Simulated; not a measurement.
# An S vacancy in spinel MgIn2S4, 55 atoms, charge 0, part 2 of 3

unnamed code, PAW. Earlier steps stand in the parts before.

## (3) HSE06 on the final geometry

in.yaml

```yaml
crystal:
  lattice:
    - [10.758524, 0.000000, 0.000000]
    - [0.000000, 10.758524, 0.000000]
    - [0.000000, 0.000000, 10.758524]
  atoms:
    - { symbol: Mg, position: [0.872492, 0.367773, 0.378162] }
    - { symbol: Mg, position: [0.379221, 0.866848, 0.371905] }
    - { symbol: Mg, position: [0.372087, 0.367002, 0.878260] }
    - { symbol: Mg, position: [0.126438, 0.127587, 0.128843] }
    - { symbol: Mg, position: [0.874298, 0.876184, 0.876343] }
    - { symbol: Mg, position: [0.622937, 0.617267, 0.127096] }
    - { symbol: Mg, position: [0.621203, 0.127225, 0.623383] }
    - { symbol: Mg, position: [0.127861, 0.626013, 0.622356] }
    - { symbol: In, position: [0.494585, 0.001823, 0.015496] }
    - { symbol: In, position: [0.752439, 0.244099, 0.997576] }
    - { symbol: In, position: [0.735154, 0.001448, 0.255069] }
    - { symbol: In, position: [0.999240, 0.497834, 0.996421] }
    - { symbol: In, position: [0.250970, 0.747292, 0.000884] }
    - { symbol: In, position: [0.000073, 0.998062, 0.498003] }
    - { symbol: In, position: [0.496704, 0.491636, 0.528484] }
    - { symbol: In, position: [0.260313, 0.240706, 0.489363] }
    - { symbol: In, position: [0.223504, 0.492467, 0.252493] }
    - { symbol: In, position: [0.520726, 0.354842, 0.229960] }
    - { symbol: In, position: [0.748973, 0.747052, 0.498786] }
    - { symbol: In, position: [0.251876, 0.998498, 0.749683] }
    - { symbol: In, position: [0.753421, 0.498153, 0.750777] }
    - { symbol: In, position: [0.995696, 0.753630, 0.246993] }
    - { symbol: In, position: [0.004298, 0.247771, 0.745532] }
    - { symbol: In, position: [0.503339, 0.754188, 0.754719] }
    - { symbol: S, position: [0.500555, 0.010358, 0.250039] }
    - { symbol: S, position: [0.742833, 0.244428, 0.240477] }
    - { symbol: S, position: [0.510241, 0.244362, 0.007998] }
    - { symbol: S, position: [0.739251, 0.004407, 0.009838] }
    - { symbol: S, position: [0.991883, 0.508173, 0.241358] }
    - { symbol: S, position: [0.242546, 0.732356, 0.243865] }
    - { symbol: S, position: [0.007848, 0.740292, 0.005693] }
    - { symbol: S, position: [0.242442, 0.504413, 0.010425] }
    - { symbol: S, position: [0.008765, 0.004998, 0.741134] }
    - { symbol: S, position: [0.246738, 0.240458, 0.735717] }
    - { symbol: S, position: [0.014471, 0.240187, 0.503089] }
    - { symbol: S, position: [0.244352, 0.000836, 0.504724] }
    - { symbol: S, position: [0.269472, 0.262731, 0.250142] }
    - { symbol: S, position: [0.499474, 0.261916, 0.480022] }
    - { symbol: S, position: [0.260294, 0.489763, 0.489872] }
    - { symbol: S, position: [0.508267, 0.508754, 0.759422] }
    - { symbol: S, position: [0.744386, 0.740870, 0.742713] }
    - { symbol: S, position: [0.506687, 0.731765, 0.508182] }
    - { symbol: S, position: [0.738485, 0.504026, 0.507051] }
    - { symbol: S, position: [0.752756, 0.754958, 0.256926] }
    - { symbol: S, position: [0.986659, 0.993866, 0.255966] }
    - { symbol: S, position: [0.992096, 0.755118, 0.490267] }
    - { symbol: S, position: [0.756200, 0.990502, 0.495881] }
    - { symbol: S, position: [0.760613, 0.255969, 0.754030] }
    - { symbol: S, position: [0.995879, 0.491424, 0.753962] }
    - { symbol: S, position: [0.995681, 0.255944, 0.989158] }
    - { symbol: S, position: [0.757615, 0.489913, 0.992666] }
    - { symbol: S, position: [0.259958, 0.755488, 0.757846] }
    - { symbol: S, position: [0.493479, 0.994241, 0.763258] }
    - { symbol: S, position: [0.492862, 0.755230, 0.997909] }
    - { symbol: S, position: [0.254420, 0.990780, 0.994289] }
  symmetry: { detect: false }
kpoints:
  mp_grid: { grid: [1, 1, 1], shift: [0.25, 0.25, 0.25] }
hamiltonian:
  xc: hse06
scf:
  occupations: { method: fermi_dirac, width: 0.01 }
output:
  forces: true
  eigenvalues: true
  populations: true
  eigenstates: { kpoints: [[0.25, 0.25, 0.25]], e_range: [-6.0, 6.0], localisation: true }
```

The run is started by

```sh
$ dft run in.yaml --threads 4 --pin off --max-ram 42750MiB --runs-dir r --events-out ev --progress --plain --backend cuda --devices 0, --max-vram 37GiB
```

Standard output:

```text
Pseudopotentials: kind: paw
Functional definition: HSE06
  parameter a = 0.25
  parameter omega = 0.11/bohr
  exchange = pbe_x - a*pbe_x_sr(omega) + a*exact_x_sr(omega)
  correlation = pbe_c
Crystal: 55 atoms, lattice volume = 1245.254 Å³
Basis set: ecut = 420 eV, 24303 PW (Γ), exchange–correlation on 144×144×144 points (8 copies of the dense FFT grid, shifted against one another)
Bands: 292, of which v1, the nominal top of the filled ones, is band 237 counted from 1 (236 counted from 0)
Symmetry: 1 space group operations
k-points: 1
Non-local potential: Mg, projectors of the file, l = 0: 3, l = 1: 2, l = 2: 1
Non-local potential: In, projectors of the file, l = 0: 2, l = 1: 2, l = 2: 2, l = 3: 2
Non-local potential: S, projectors of the file, l = 0: 2, l = 1: 2, l = 2: 2
PAW form: soft (Blöchl's): semilocal exchange-correlation on the pseudo side does not see the compensation charge
PAW frozen core: Mg, regenerated for the run's functional, and the local potential with it (the file was generated under x = pbe(κ = 0.804, μ = 0.2195149727645171), c = pbe(β = 0.06672455060314922))
PAW frozen core: In, regenerated for the run's functional, and the local potential with it (the file was generated under x = pbe(κ = 0.804, μ = 0.2195149727645171), c = pbe(β = 0.06672455060314922))
PAW frozen core: S, regenerated for the run's functional, and the local potential with it (the file was generated under x = pbe(κ = 0.804, μ = 0.2195149727645171), c = pbe(β = 0.06672455060314922))
PAW one-centre angular grid: Mg, 110 points (default); XC on 96 Gauss nodes
PAW one-centre angular grid: In, 590 points (default); XC on 64 Gauss nodes
PAW one-centre angular grid: S, 110 points (default); XC on 64 Gauss nodes
Initial density: superposition of atomic densities (neutral atoms: chi_scale 0, normalization atom), corrected by the library's trained network
Initial wavefunctions: pseudopotential atomic-orbital guess
Functional: x = pbe(κ = 0.804, μ = 0.2195149727645171), c = pbe(β = 0.06672455060314922), warm-up for x = pbe(κ = 0.804, μ = 0.2195149727645171) + 0.25 (exact − pbe) at short range (hse, ω = 0.20786987370883472 Å⁻¹), c = pbe(β = 0.06672455060314922); HSE06 as pw.x's `hse` composes it (authors' and Libxc's form: `xc: wpbeh`)
SCF iter   1: F=—  HF=-132962.856563 eV  |F-HF|=—  |Δ(HF+E_count)|=         —  Δρ=1.67e-3  dr2=5.82e-2  ethr=1.77e-3  ⟨swp⟩=19.0  Hψ=1535  notcnv=0
preconditioner: auto → none  [insulator: Δε(μ)=1.982 eV  Ē_g=12.907 eV  σ=0.010 eV  W_gap=1.00  n_scr=250 (ndim 8)  ℏωp=21.3 eV  f_vac=0.028  D(μ)=0.00/eV (n_scr^D=0)]
SCF iter   2: F=—  HF=-132962.862225 eV  |F-HF|=—  |Δ(HF+E_count)|=   5.66e-3  Δρ=8.28e-4  dr2=3.62e-2  ethr=1.23e-5  ⟨swp⟩=10.0  Hψ=1101  notcnv=0  defer=13
SCF iter   3: F=—  HF=-132962.857290 eV  |F-HF|=—  |Δ(HF+E_count)|=   4.93e-3  Δρ=4.71e-4  dr2=7.68e-3  ethr=7.64e-6  ⟨swp⟩=8.0  Hψ=855  notcnv=0  defer=13
iter 4 solved again at ethr=1.49e-7 eV; its pass at ethr=1.62e-6 eV (dr2=7.05e-4 eV) is discarded
SCF iter   4: F=—  HF=-132962.857019 eV  |F-HF|=—  |Δ(HF+E_count)|=   2.70e-4  Δρ=2.49e-4  dr2=7.15e-4  ethr=1.49e-7  ⟨swp⟩=8.0  Hψ=1359  notcnv=0  defer=3
SCF iter   5: F=-132962.857522 eV  HF=-132962.857493 eV  |F-HF|=2.87e-5  |Δ(HF+E_count)|=   4.74e-4  Δρ=9.65e-5  dr2=1.58e-4  ethr=1.49e-7  ⟨swp⟩=6.0  Hψ=661  notcnv=0  defer=3
SCF 1 stopped early in 5 iterations: F = -132962.857522 eV  dr2 = 1.58e-4
Initial density: handed on by an earlier stage of this run
Initial wavefunctions: those handed on with the density
Functional: x = pbe(κ = 0.804, μ = 0.2195149727645171) + 0.25 (exact − pbe) at short range (hse, ω = 0.20786987370883472 Å⁻¹), c = pbe(β = 0.06672455060314922); HSE06 as pw.x's `hse` composes it (authors' and Libxc's form: `xc: wpbeh`)
Exchange kernel: α = 0.2500, screened, ω = 0.2079 Å⁻¹, Wigner–Seitz truncation, v(0) = 939.0230 eV·Å³, q-mesh 1×1×1, nearest image of the exchange supercell L = 10.76 Å, pair-density grid 48×48×48, without the augmentation charges, whose exchange is taken in its separable form (sized by the pseudopotential files, 72×72×72 at the most)
Frozen-core exchange: fock
SCF iter   1: F=—  HF=-133048.392716 eV  |F-HF|=—  |Δ(HF+E_count)|=         —  Δρ=5.44e-3  dr2=2.39e-1  ethr=3.34e-7  ⟨swp⟩=14.0  Hψ=1827  notcnv=0
preconditioner: auto → none  [insulator: Δε(μ)=2.665 eV  Ē_g=14.822 eV  σ=0.010 eV  W_gap=1.00  n_scr=250 (ndim 8)  ℏωp=21.3 eV  f_vac=0.028  D(μ)=0.00/eV (n_scr^D=0)]
SCF iter   2: F=—  HF=-133048.329389 eV  |F-HF|=—  |Δ(HF+E_count)|=   6.33e-2  Δρ=2.11e-3  dr2=5.67e-2  ethr=3.34e-7  ⟨swp⟩=6.0  Hψ=1279  notcnv=0
SCF iter   3: F=—  HF=-133048.484702 eV  |F-HF|=—  |Δ(HF+E_count)|=   1.55e-1  Δρ=1.29e-3  dr2=4.33e-2  ethr=3.34e-7  ⟨swp⟩=8.0  Hψ=1335  notcnv=0
SCF iter   4: F=—  HF=-133048.478894 eV  |F-HF|=—  |Δ(HF+E_count)|=   5.81e-3  Δρ=4.98e-4  dr2=2.39e-2  ethr=3.34e-7  ⟨swp⟩=6.0  Hψ=1267  notcnv=0
SCF iter   5: F=—  HF=-133048.473817 eV  |F-HF|=—  |Δ(HF+E_count)|=   5.08e-3  Δρ=1.05e-4  dr2=7.12e-4  ethr=3.34e-7  ⟨swp⟩=6.0  Hψ=1013  notcnv=0
SCF iter   6: F=—  HF=-133048.476245 eV  |F-HF|=—  |Δ(HF+E_count)|=   2.43e-3  Δρ=1.35e-4  dr2=2.67e-4  ethr=7.88e-8  ⟨swp⟩=7.0  Hψ=914  notcnv=0  defer=1
SCF iter   7: F=-133048.476172 eV  HF=-133048.476187 eV  |F-HF|=1.46e-5  |Δ(HF+E_count)|=   5.75e-5  Δρ=3.96e-5  dr2=4.23e-5  ethr=5.21e-8  ⟨swp⟩=3.0  Hψ=536  notcnv=0
SCF 2 stopped early in 7 iterations: F = -133048.476172 eV  dr2 = 4.23e-5
  Residual-converged pass: ⟨swp⟩=4.0  Hψ=943  notcnv=0  max |occ|·‖R‖ = 5.5e-6 eV (tolerance 6.7e-6 eV)  dr2=3.84e-5  dr2_onsite=1.64e-6  max |Δocc| = 0.0e0
[... from here the SCF cycle lines were not kept, up to the last twenty ...]
hybrid outer 1: dexx = +1.704e-1 eV, tail = 4.13e-4 eV
SCF iter   1: F=—  HF=-133048.471231 eV  |F-HF|=—  |Δ(HF+E_count)|=         —  Δρ=4.96e-5  dr2=3.23e-5  ethr=4.36e-7  ⟨swp⟩=11.0  Hψ=720  notcnv=0
preconditioner: auto → none  [insulator: Δε(μ)=2.708 eV  Ē_g=14.838 eV  σ=0.010 eV  W_gap=1.00  n_scr=250 (ndim 8)  ℏωp=21.3 eV  f_vac=0.031  D(μ)=0.00/eV (n_scr^D=0)]
SCF iter   2: F=—  HF=-133048.471231 eV  |F-HF|=—  |Δ(HF+E_count)|=   3.13e-8  Δρ=1.12e-5  dr2=1.66e-6  ethr=5.09e-9  ⟨swp⟩=4.0  Hψ=799  notcnv=0
SCF iter   3: F=—  HF=-133048.471235 eV  |F-HF|=—  |Δ(HF+E_count)|=   3.90e-6  Δρ=7.77e-6  dr2=9.06e-7  ethr=2.12e-10  ⟨swp⟩=7.0  Hψ=1076  notcnv=0  defer=3
SCF iter   4: F=—  HF=-133048.471235 eV  |F-HF|=—  |Δ(HF+E_count)|=   1.42e-7  Δρ=2.15e-6  dr2=1.25e-7  ethr=1.75e-10  ⟨swp⟩=5.0  Hψ=602  notcnv=0  defer=1
SCF iter   5: F=—  HF=-133048.471235 eV  |F-HF|=—  |Δ(HF+E_count)|=   1.00e-7  Δρ=1.60e-6  dr2=7.86e-8  ethr=2.31e-11  ⟨swp⟩=7.0  Hψ=784  notcnv=0  defer=15
SCF iter   6: F=-133048.471235 eV  HF=-133048.471235 eV  |F-HF|=2.01e-9  |Δ(HF+E_count)|=   1.55e-8  Δρ=2.88e-7  dr2=3.03e-9  ethr=1.60e-11  ⟨swp⟩=6.0  Hψ=654  notcnv=0  defer=7
SCF 3 converged in 6 iterations: F = -133048.471235 eV  dr2 = 3.03e-9
  Residual-converged pass: ⟨swp⟩=3.0  Hψ=719  notcnv=0  max |occ|·‖R‖ = 2.0e-6 eV (tolerance 2.3e-6 eV)  dr2=4.32e-9  dr2_onsite=2.12e-10  max |Δocc| = 0.0e0
hybrid outer 2: dexx = +4.017e-6 eV, tail = 7.18e-8 eV, Δε = 3.49e-3 eV (about 8.26e-5 eV left of the loop's levels), ΔF = 7.43e-3 eV/Å (tail 8.86e-4)
NSCF: frozen V_eff on 1 k-points
hybrid SCF converged: 2 outer / 13 inner (+5 warm-up), last move |dexx| = 4.02e-6 eV, tail = 7.18e-8 eV
Stability not checked: this state was not tested for a lower state beside it, because the functional holds exact exchange (a hybrid, or Hartree-Fock), whose exchange loop this test does not read (fock_operator; see scf.lower_state_search)
Free energy (F): -133048.471234 eV
Harris-Foulkes:  -133048.471234 eV  (|F-HF|=2.01e-9)
Internal energy: -133048.471234 eV  (E = F + TS)
E sigma→0 (E₀):  -133048.471234 eV
Fermi energy:    7.077298 eV
--- Per-component energies (eV) ---
  E_band       = -4601.491193
  E_kinetic    = 7832.187243
  E_local      = -39299.690676  (includes V_loc(G=0)·N_el)
  E_nonlocal   = 7547.506175
  E_hartree    = 15073.835156
  E_xc         = -5334.876754
  E_vxc        = -3683.788799  (∫ρ·V_xc dr)
  E_exx        = -1283.836911  (= α·E_x^exact, valence–valence)
  E_paw        = -87644.324888  (= ΣΔE_a)
  E_vpaw       = -4577.699718  (= ΣTr[D̂ρ^β])
  E_aug_tail   = 0.000450  (compensation charges beyond the density's cutoff)
  E_ewald      = -29944.277827
  E_core_change = 5.006807  (= ΣΔE_core)
  E_smearing   = -0.000000  (= −TS)
  E_closure    = -0.000010  (closes the sum)
  Σ components = -133048.471234   (vs F -133048.471234, Δ=0.00e0)
--- Forces (eV/Å), atoms counted from 1 ---
  atom   1  Mg    -0.00776031    -0.00654315    -0.02233558
  atom   2  Mg     0.00995799     0.04209447    -0.01864343
  atom   3  Mg     0.02106827     0.00562820     0.01230497
  atom   4  Mg     0.00685292    -0.00494340    -0.00235164
  atom   5  Mg    -0.00795212     0.00145348     0.00082224
  atom   6  Mg     0.00428405     0.02569285    -0.00725995
  atom   7  Mg     0.00782506    -0.00725940    -0.00306603
  atom   8  Mg    -0.00324566    -0.00121840     0.00772431
  atom   9  In     0.00459302     0.02753493     0.05459515
  atom  10  In    -0.02062097    -0.01961614     0.02111705
  atom  11  In    -0.05853972     0.04083785    -0.00671749
  atom  12  In    -0.00343836    -0.00133309    -0.00155017
  atom  13  In     0.02083866     0.00647293     0.00181711
  atom  14  In     0.00126197     0.00620377    -0.01165896
  atom  15  In    -0.01762539    -0.02419634     0.02092777
  atom  16  In     0.01863028    -0.02774441    -0.03114490
  atom  17  In    -0.02063665    -0.01942242     0.01370893
  atom  18  In     0.06313577     0.01429414    -0.05893546
  atom  19  In    -0.00249305     0.00261122    -0.00652067
  atom  20  In     0.01077767    -0.00228018     0.00022668
  atom  21  In     0.00838702    -0.00268228     0.01187076
  atom  22  In    -0.00465099     0.01633006    -0.00854196
  atom  23  In    -0.00223298     0.00196361    -0.00241792
  atom  24  In    -0.00044353     0.02684360     0.01786243
  atom  25  S      0.03011142    -0.13254805    -0.00617195
  atom  26  S      0.04275147     0.01834737     0.01518791
  atom  27  S     -0.01428433     0.02423224    -0.05931871
  atom  28  S      0.04477372    -0.00843607    -0.02418292
  atom  29  S      0.04257629    -0.01608835     0.02516420
  atom  30  S     -0.00090661    -0.00546724    -0.00310925
  atom  31  S     -0.01621503     0.01419369     0.00197463
  atom  32  S     -0.01452270    -0.00060577    -0.01766470
  atom  33  S     -0.00546946    -0.00031662     0.00704727
  atom  34  S     -0.00448269     0.00786902     0.02539987
  atom  35  S     -0.03415655     0.00773906     0.00838579
  atom  36  S      0.00611251     0.00279000     0.00414946
  atom  37  S     -0.11453368     0.03241095     0.02726093
  atom  38  S     -0.02251290     0.05035406     0.12345839
  atom  39  S      0.00931799     0.02618007     0.00220524
  atom  40  S     -0.00714757    -0.03067395    -0.05695023
  atom  41  S     -0.00179054    -0.00227704    -0.00069536
  atom  42  S      0.00530111     0.00013433    -0.00477076
  atom  43  S      0.01826267     0.00675192     0.01488430
  atom  44  S     -0.01191417    -0.02510960     0.01536107
  atom  45  S      0.03435743    -0.02019321     0.00781330
  atom  46  S      0.00267299    -0.00958396     0.00723178
  atom  47  S     -0.00134701    -0.00575017    -0.00015284
  atom  48  S     -0.00215903     0.00432446    -0.00490273
  atom  49  S     -0.00066002     0.00748018    -0.00429606
  atom  50  S      0.00310268     0.00280749     0.00029326
  atom  51  S      0.02443199     0.00705540    -0.02753391
  atom  52  S     -0.01704349    -0.01664312    -0.01260757
  atom  53  S      0.00002634    -0.00873636    -0.04903775
  atom  54  S     -0.00814060    -0.03247507     0.00246786
  atom  55  S     -0.01435582     0.00160880     0.00129172
  max |Σ_I F_I| component: 1.29e-4 eV/Å
--- Band table (eV) ---
  k-point 0: bands = ["-74.8758", "-74.5934", "-74.5401", "-74.5291", "-74.5181", "-74.4160", "-74.4148", "-74.3044", "-39.7890", "-39.7608", "-39.7567", "-39.4913", "-39.4899", "-39.4865", "-39.4405", "-39.4384", "-39.4291", "-39.4284", "-39.4264", "-39.4204", "-39.4176", "-39.4156", "-39.4079", "-39.3204", "-39.3200", "-39.3105", "-39.3099", "-39.3055", "-39.3026", "-39.2100", "-39.2043", "-39.1863", "-10.5154", "-10.5021", "-10.4792", "-10.4619", "-10.4376", "-10.3814", "-10.3690", "-10.3295", "-10.3075", "-10.2883", "-10.2781", "-10.2544", "-10.2379", "-10.2133", "-10.1807", "-10.1503", "-10.1469", "-10.1419", "-10.1013", "-10.0838", "-10.0793", "-10.0613", "-10.0571", "-10.0470", "-10.0371", "-10.0331", "-10.0245", "-10.0214", "-10.0114", "-10.0070", "-9.9969", "-9.9935", "-9.9872", "-9.9661", "-9.9500", "-9.9284", "-9.9244", "-9.9157", "-9.9118", "-9.9062", "-9.9007", "-9.8969", "-9.8924", "-9.8870", "-9.8811", "-9.8777", "-9.8750", "-9.8732", "-9.8696", "-9.8615", "-9.8574", "-9.8502", "-9.8449", "-9.8434", "-9.8401", "-9.8372", "-9.8351", "-9.8321", "-9.8249", "-9.8199", "-9.8120", "-9.8102", "-9.8079", "-9.7884", "-9.7850", "-9.7846", "-9.7808", "-9.7488", "-9.7464", "-9.7052", "-9.6816", "-9.6712", "-9.6623", "-9.6512", "-9.6321", "-9.4561", "-9.3772", "-9.3263", "-9.3218", "-9.2777", "-8.7439", "-8.5045", "-8.4357", "-8.3270", "-8.0701", "-8.0018", "-7.8886", "-7.7543", "-7.5702", "-7.5242", "-7.4743", "-7.4538", "-7.2856", "-7.2635", "-7.2209", "-7.1476", "-7.1266", "-7.0726", "-7.0142", "-6.9674", "-6.8715", "-6.8294", "-6.7655", "-6.6569", "-6.6243", "-6.5849", "-6.5642", "-6.5318", "-6.5080", "-6.4438", "-6.2926", "-0.4993", "-0.4371", "-0.3750", "-0.3121", "-0.2731", "-0.2429", "-0.1962", "-0.1473", "-0.0528", "0.0111", "0.1072", "0.1454", "0.2698", "0.3701", "0.4298", "0.6069", "0.7287", "1.1950", "1.2379", "1.2647", "1.3029", "1.3677", "1.6409", "1.6467", "1.7021", "1.7811", "1.8433", "1.8755", "1.9580", "2.0331", "2.1420", "2.1825", "2.2485", "2.2799", "2.3967", "2.4039", "2.4717", "2.5318", "2.6184", "2.6820", "2.6935", "2.7353", "2.7704", "2.8734", "2.9161", "3.0071", "3.0492", "3.1273", "3.1790", "3.2122", "3.2593", "3.4471", "3.4746", "3.5080", "3.5230", "3.5593", "3.5795", "3.6466", "3.6809", "3.7367", "3.7831", "3.8550", "3.8770", "3.9047", "3.9559", "3.9767", "4.0625", "4.0750", "4.1024", "4.1425", "4.1734", "4.2544", "4.3003", "4.3431", "4.3633", "4.3893", "4.4151", "4.5022", "4.5414", "4.5707", "4.6022", "4.6458", "4.6562", "4.7169", "4.7665", "4.8066", "4.9185", "4.9612", "5.0101", "5.0471", "5.0723", "5.1395", "5.2084", "5.7235", "8.4315", "8.4629", "8.5595", "8.8269", "8.9827", "9.1277", "9.2075", "9.3146", "9.3330", "9.4770", "9.5095", "9.5529", "9.6593", "9.6671", "9.7687", "9.8832", "10.3672", "10.5409", "10.6972", "10.8111", "10.9488", "11.0112", "11.1009", "11.1637", "11.2689", "11.2931", "11.3470", "11.4010", "11.4303", "11.4920", "11.5812", "11.6839", "11.7036", "11.7922", "11.9754", "12.0417", "12.1157", "12.2022", "12.2359", "12.2848", "12.3340", "12.4161", "12.4418", "12.4931", "12.5006", "12.5530", "12.6031", "12.6383", "12.7276", "12.8147", "12.8899", "12.9288", "12.9581", "13.0042", "13.0830"]
--- Löwdin populations: 55 sites ---
  site symbol       q [e]
     0     Mg      8.5377
     1     Mg      8.5425
     2     Mg      8.5386
     3     Mg      8.5400
     4     Mg      8.5377
     5     Mg      8.5666
     6     Mg      8.5441
     7     Mg      8.5406
     8     In     12.4325
     9     In     12.4223
    10     In     12.4305
    11     In     12.4259
    12     In     12.4265
    13     In     12.4310
    14     In     12.4465
    15     In     12.4282
    16     In     12.4476
    17     In     12.9490
    18     In     12.4281
    19     In     12.4266
    20     In     12.4197
    21     In     12.4233
    22     In     12.4258
    23     In     12.4201
    24      S      6.6749
    25      S      6.5891
    26      S      6.5925
    27      S      6.5951
    28      S      6.5729
    29      S      6.5791
    30      S      6.5783
    31      S      6.5855
    32      S      6.5884
    33      S      6.5968
    34      S      6.5961
    35      S      6.5824
    36      S      6.5711
    37      S      6.5630
    38      S      6.5683
    39      S      6.5704
    40      S      6.5795
    41      S      6.5855
    42      S      6.5857
    43      S      6.6003
    44      S      6.5884
    45      S      6.5924
    46      S      6.5845
    47      S      6.5864
    48      S      6.5869
    49      S      6.5849
    50      S      6.5851
    51      S      6.5927
    52      S      6.5898
    53      S      6.5943
    54      S      6.5852
  spilling = 0.004310 (of n_electrons = 474.000000)
```

Wall time 32 s (1 × NVIDIA H100 80GB HBM3 with 4 threads of AMD EPYC 7R13, shared host); peak host memory 3.2 GiB.

Top filled level 5.724 eV, lowest empty level 8.431 eV: 2.71 eV apart at the single k point (¼, ¼, ¼).

Frontier states and how far they spread:

```
level (eV)  spin  filling  atoms sharing it  main element  its share  largest atom
     -0.58  both     2.00              13.9             S       0.91    S26 (0.12)
     -0.52  both     2.00               7.4             S       0.90    S25 (0.34)
      0.00  both     2.00               7.4             S       0.49   In18 (0.32)
      2.71  both     0.00              38.1             S       0.51             –
      2.74  both     0.00              43.5             S       0.53             –
      2.84  both     0.00              37.8             S       0.53             –
      3.10  both     0.00              32.1             S       0.49             –
      3.26  both     0.00              24.4             S       0.49             –
```

The largest force by HSE06 is 0.14 eV/Å, on S25: the geometry is not this level's minimum.

(Part 2 of 3 ends here.)
